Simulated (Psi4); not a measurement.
# Cu2 (SMILES [Cu][Cu]): B3LYP/def2-SVPD, part 2 of 2

Psi4 1.11. The steps go on from the part before.

## (3) The triplet at the same level

File input.in:

```
memory 1.6 GB

molecule system {
  0 3
  Cu     0.000000     0.000000     0.000000
  Cu     0.000000     0.000000     2.219700
  symmetry c1
}

set globals {
  reference            uks
  puream               true
  e_convergence        1e-09
  d_convergence        1e-08
  scf_type             pk
  dft_radial_points    99
  dft_spherical_points 590
  maxiter              100
}

result = gradient('b3lyp/def2-SVPD')
```

On the command line:

```console
$ psi4 input.in input.out -n 1
```

input.out:

```text
Psi4 1.11 release

gradient() will perform analytic gradient computation.

   => Loading Basis Set <=

    Name: DEF2-SVPD
    Role: ORBITAL
    Keyword: BASIS

         ---------------------------------------------------------
                                   SCF
                              UKS Reference
                        1 Threads,   1525 MiB Core
         ---------------------------------------------------------

  ==> Geometry <==

    Molecular point group: c1
    Full point group: D_inf_h

    Geometry (in Angstrom), charge = 0, multiplicity = 3:

       Center              X                  Y                   Z               Mass
    ------------   -----------------  -----------------  -----------------  -----------------
         CU           0.000000000000     0.000000000000    -1.109850000000    62.929597720000
         CU           0.000000000000     0.000000000000     1.109850000000    62.929597720000

  Running in c1 symmetry.

  Rotational constants: A = ************  B =      0.10874  C =      0.10874 [cm^-1]
  Rotational constants: A = ************  B =   3259.89548  C =   3259.89548 [MHz]
  Nuclear repulsion =  200.494676836270656

  Charge       = 0
  Multiplicity = 3
  Electrons    = 58
  Nalpha       = 30
  Nbeta        = 28

  ==> Algorithm <==

  SCF Algorithm Type is PK.
  DIIS enabled.
  MOM disabled.
  Fractional occupation disabled.
  Guess Type is SAD.
  Energy threshold   = 1.00e-09
  Density threshold  = 1.00e-08
  Integral threshold = 1.00e-12

  ==> Primary Basis <==

  Basis Set: DEF2-SVPD
    Blend: DEF2-SVPD
    Number of shells: 24
    Number of basis functions: 68
    Number of Cartesian functions: 78
    Spherical Harmonics?: true
    Max angular momentum: 3

  ==> DFT Potential <==

   => LibXC <=

    Version 7.1.2

   => Composite Functional: B3LYP <=

    B3LYP Hyb-GGA Exchange-Correlation Functional

    Deriv               =              1
    GGA                 =           TRUE
    Meta                =          FALSE

    Exchange Hybrid     =           TRUE
    MP2 Hybrid          =          FALSE

   => Exchange Functionals <=

    0.0800   Slater exchange
    0.7200         Becke 88

   => Exact (HF) Exchange <=

    0.2000               HF

   => Correlation Functionals <=

    0.1900   Vosko, Wilk & Nusair (VWN5_RPA)
    0.8100   Lee, Yang & Parr

   => LibXC Density Thresholds  <==

    XC_HYB_GGA_XC_B3LYP:  1.00E-15

   => Molecular Quadrature <=

    Radial Scheme          =       TREUTLER
    Pruning Scheme         =           NONE
    Nuclear Scheme         =       TREUTLER

    Blocking Scheme        =         OCTREE
    BS radius alpha        =              1
    Pruning alpha          =              1
    Radial Points          =             99
    Spherical Points       =            590
    Total Points           =         109916
    Total Blocks           =            972
    Max Points             =            255
    Max Functions          =             63
    Weights Tolerance      =       1.00E-15

  ==> Integral Setup <==

  Using in-core PK algorithm.
   Calculation information:
      Number of atoms:                   2
      Number of AO shells:              24
      Number of primitives:             60
      Number of atomic orbitals:        78
      Number of basis functions:        68

      Integral cutoff                 1.00e-12
      Number of threads:                 1

  Performing in-core PK
  Using 5506062 doubles for integral storage.
  We computed 40598 shell quartets total.
  Whereas there are 45150 unique shell quartets.

  ==> DiskJK: Disk-Based J/K Matrices <==

    J tasked:                  Yes
    K tasked:                  Yes
    wK tasked:                  No
    Memory [MiB]:              990
    Schwarz Cutoff:          1E-12

  Cached 100.0% of DFT collocation blocks in 0.150 [GiB].

  Minimum eigenvalue in the overlap matrix is 2.1208038168E-03.
  Reciprocal condition number of the overlap matrix is 5.8553831072E-04.
    Using symmetric orthogonalization.

  ==> Pre-Iterations <==

  SCF Guess: Superposition of Atomic Densities via on-the-fly atomic UHF (no occupation information).

   -------------------------
    Irrep   Nso     Nmo
   -------------------------
     A         68      68
   -------------------------
    Total      68      68
   -------------------------

  ==> Iterations <==

                        Total Energy        Delta E     RMS |[F,P]|

   @UKS iter SAD: -3275.43092093618088   -3.27543e+03   0.00000e+00
   @UKS iter   1: -3276.56724907397484   -1.13633e+00   4.29473e-02 ADIIS/DIIS
   @UKS iter   2: -3209.49097709804573    6.70763e+01   9.23423e-02 ADIIS/DIIS
   @UKS iter   3: -3278.23956649542151   -6.87486e+01   4.47073e-02 ADIIS/DIIS
   @UKS iter   4: -3280.52427097391728   -2.28470e+00   5.95226e-03 ADIIS/DIIS
   @UKS iter   5: -3280.57451614904858   -5.02452e-02   1.36590e-03 ADIIS/DIIS
   @UKS iter   6: -3280.57701055769030   -2.49441e-03   1.27517e-04 ADIIS/DIIS
   @UKS iter   7: -3280.57731201025626   -3.01453e-04   9.74074e-05 DIIS
   @UKS iter   8: -3280.57742537063814   -1.13360e-04   5.10777e-05 DIIS
   @UKS iter   9: -3280.57744095096950   -1.55803e-05   1.23279e-05 DIIS
   @UKS iter  10: -3280.57744144742219   -4.96453e-07   1.19420e-06 DIIS
   @UKS iter  11: -3280.57744147247968   -2.50575e-08   4.75755e-07 DIIS
   @UKS iter  12: -3280.57744148671691   -1.42372e-08   2.64283e-07 DIIS
   @UKS iter  13: -3280.57744149315567   -6.43877e-09   8.42956e-08 DIIS
   @UKS iter  14: -3280.57744149382052   -6.64841e-10   2.68782e-08 DIIS
   @UKS iter  15: -3280.57744149381779    2.72848e-12   4.33849e-08 DIIS
   @UKS iter  16: -3280.57744149382142   -3.63798e-12   2.48164e-09 DIIS
  Energy and wave function converged.

  ==> Post-Iterations <==

   Electrons on quadrature grid:
      Nalpha   =   30.0000002098 ; deviation = 2.098e-07
      Nbeta    =   28.0000002455 ; deviation = 2.455e-07
      Ntotal   =   58.0000004553 ; deviation = 4.553e-07

   @Spin Contamination Metric:   1.998977407E-03
   @S^2 Expected:                2.000000000E+00
   @S^2 Observed:                2.001998977E+00
   @S   Expected:                1.000000000E+00
   @S   Observed:                1.000000000E+00

    Orbital Energies [Eh]
    ---------------------

    Alpha Occupied:

       1A   -323.013916     2A   -323.013885     3A    -38.816683
       4A    -38.816655     5A    -34.038026     6A    -34.038025
       7A    -34.032198     8A    -34.032198     9A    -34.032178
      10A    -34.032178    11A     -4.278491    12A     -4.277752
      13A     -2.783137    14A     -2.777449    15A     -2.769020
      16A     -2.769020    17A     -2.768489    18A     -2.768489
      19A     -0.307819    20A     -0.285969    21A     -0.285969
      22A     -0.264229    23A     -0.264229    24A     -0.257576
      25A     -0.257576    26A     -0.251149    27A     -0.249034
      28A     -0.249034    29A     -0.245251    30A     -0.138905

    Alpha Virtual:

      31A     -0.046015    32A     -0.046015    33A     -0.021607
      34A      0.027660    35A      0.027660    36A      0.066297
      37A      0.080496    38A      0.105002    39A      0.163055
      40A      0.164926    41A      0.164926    42A      0.233767
      43A      0.233767    44A      0.426360    45A      0.915610
      46A      0.915610    47A      0.992669    48A      0.992670
      49A      1.041959    50A      1.077007    51A      1.077008
      52A      1.280033    53A      1.280033    54A      1.683624
      55A      5.797972    56A      5.798577    57A      5.798577
      58A      5.800442    59A      5.800442    60A      5.801596
      61A      5.801598    62A      5.801616    63A      5.801618
      64A      5.803969    65A      5.803969    66A      5.803973
      67A      5.803973    68A      5.820092

    Beta Occupied:

       1A   -323.012619     2A   -323.012588     3A    -38.814895
       4A    -38.814867     5A    -34.035999     6A    -34.035994
       7A    -34.031243     8A    -34.031243     9A    -34.031223
      10A    -34.031223    11A     -4.273723    12A     -4.272989
      13A     -2.774709    14A     -2.768945    15A     -2.767060
      16A     -2.767060    17A     -2.766614    18A     -2.766614
      19A     -0.293203    20A     -0.281043    21A     -0.281043
      22A     -0.259125    23A     -0.259125    24A     -0.252876
      25A     -0.252876    26A     -0.245279    27A     -0.245279
      28A     -0.228415

    Beta Virtual:

      29A     -0.165726    30A     -0.070908    31A     -0.026282
      32A     -0.026282    33A      0.003671    34A      0.042486
      35A      0.042486    36A      0.077681    37A      0.093913
      38A      0.112305    39A      0.181402    40A      0.181402
      41A      0.182802    42A      0.255057    43A      0.255057
      44A      0.448547    45A      0.934584    46A      0.934584
      47A      1.012253    48A      1.012253    49A      1.061798
      50A      1.096530    51A      1.096530    52A      1.298364
      53A      1.298364    54A      1.701329    55A      5.802303
      56A      5.802305    57A      5.802320    58A      5.802321
      59A      5.802748    60A      5.802748    61A      5.804172
      62A      5.804469    63A      5.804469    64A      5.806690
      65A      5.806690    66A      5.806693    67A      5.806693
      68A      5.825828

    Final Occupation by Irrep:
              A
    DOCC [    28 ]
    SOCC [     2 ]
    NA   [    30 ]
    NB   [    28 ]

  @UKS Final Energy: -3280.57744149382142

   => Energetics <=

    Nuclear Repulsion Energy =            200.4946768362706564
    One-Electron Energy =               -4974.2346850970379819
    Two-Electron Energy =                1601.4088188650259781
    DFT Exchange-Correlation Energy =    -108.2462520980803049
    Empirical Dispersion Energy =           0.0000000000000000
    VV10 Nonlocal Energy =                  0.0000000000000000
    Total Energy =                      -3280.5774414938218797

  UHF NO Occupations:
  HONO-2 :   28  A 1.9996928
  HONO-1 :   29  A 1.0000000
  HONO-0 :   30  A 1.0000000
  LUNO+0 :   31  A 0.0003072
  LUNO+1 :   32  A 0.0001453
  LUNO+2 :   33  A 0.0001240
  LUNO+3 :   34  A 0.0001240

Computation Completed

Properties will be evaluated at   0.000000,   0.000000,   0.000000 [a0]

Properties computed using the SCF density matrix

 Multipole Moments:

 ------------------------------------------------------------------------------------
     Multipole            Electronic (a.u.)      Nuclear  (a.u.)        Total (a.u.)
 ------------------------------------------------------------------------------------

 L = 1.  Multiply by 2.5417464519 to convert [e a0] to [Debye]
 Dipole X            :          0.0000000            0.0000000            0.0000000
 Dipole Y            :         -0.0000000            0.0000000           -0.0000000
 Dipole Z            :          0.0000000            0.0000000            0.0000000
 Magnitude           :                                                    0.0000000

 ------------------------------------------------------------------------------------

	total time  =          6 seconds =       0.10 minutes

         ------------------------------------------------------------
                                   SCF GRAD
         ------------------------------------------------------------

  ==> Geometry <==

    Molecular point group: c1
    Full point group: D_inf_h

    Geometry (in Angstrom), charge = 0, multiplicity = 3:

       Center              X                  Y                   Z               Mass
    ------------   -----------------  -----------------  -----------------  -----------------
         CU           0.000000000000     0.000000000000    -1.109850000000    62.929597720000
         CU           0.000000000000     0.000000000000     1.109850000000    62.929597720000

  Nuclear repulsion =  200.494676836270656

  ==> Basis Set <==

  Basis Set: DEF2-SVPD
    Blend: DEF2-SVPD
    Number of shells: 24
    Number of basis functions: 68
    Number of Cartesian functions: 78
    Spherical Harmonics?: true
    Max angular momentum: 3

  ==> DirectJKGrad: Integral-Direct SCF Gradients <==

    Gradient:                    1
    J tasked:                  Yes
    K tasked:                  Yes
    wK tasked:                  No
    Integrals threads:           1
    Schwarz Cutoff:          1E-12

  ==> DFT Potential <==

   => LibXC <=

    Version 7.1.2

   => Composite Functional: B3LYP <=

    B3LYP Hyb-GGA Exchange-Correlation Functional

    Deriv               =              1
    GGA                 =           TRUE
    Meta                =          FALSE

    Exchange Hybrid     =           TRUE
    MP2 Hybrid          =          FALSE

   => Exchange Functionals <=

    0.0800   Slater exchange
    0.7200         Becke 88

   => Exact (HF) Exchange <=

    0.2000               HF

   => Correlation Functionals <=

    0.1900   Vosko, Wilk & Nusair (VWN5_RPA)
    0.8100   Lee, Yang & Parr

   => LibXC Density Thresholds  <==

    XC_HYB_GGA_XC_B3LYP:  1.00E-15

   => Molecular Quadrature <=

    Radial Scheme          =       TREUTLER
    Pruning Scheme         =           NONE
    Nuclear Scheme         =       TREUTLER

    Blocking Scheme        =         OCTREE
    BS radius alpha        =              1
    Pruning alpha          =              1
    Radial Points          =             99
    Spherical Points       =            590
    Total Points           =         109916
    Total Blocks           =            972
    Max Points             =            255
    Max Functions          =             63
    Weights Tolerance      =       1.00E-15

  -Total Gradient:
     Atom            X                  Y                   Z
    ------   -----------------  -----------------  -----------------
       1       -0.000000000001     0.000000000001     0.028362884398
       2       -0.000000000001     0.000000000000    -0.028362884399

	total time  =          3 seconds =       0.05 minutes

    Psi4 run time: 0:00:09.49
```

Wall time 11 s (1 thread of Intel Xeon Platinum 8488C (Sapphire Rapids), shared host); peak memory 0.42 GiB.

## (4) What came out

The summary covers parts 1 to 2.

Level: B3LYP/def2-SVPD.

| quantity | value |
| --- | --- |
| singlet: total energy | -3280.64910 Eh |
| singlet: dipole moment | 0.00 D |
| singlet: HOMO energy | -5.38 eV |
| singlet: LUMO energy | -2.21 eV |
| singlet: HOMO–LUMO gap | 3.17 eV |
| singlet: largest force on an atom | 0.074 eV/Å |
| triplet: total energy | -3280.57744 Eh |
| triplet: dipole moment | 0.00 D |
| triplet: HOMO energy (highest over α and β) | -3.78 eV |
| triplet: ⟨S²⟩ | 2.002 |
| triplet: largest force on an atom | 1.458 eV/Å |
| vertical energy of the triplet above the singlet | 1.950 eV |

In words: At this shape the triplet lies 1.95 eV (188 kJ/mol) above the singlet.
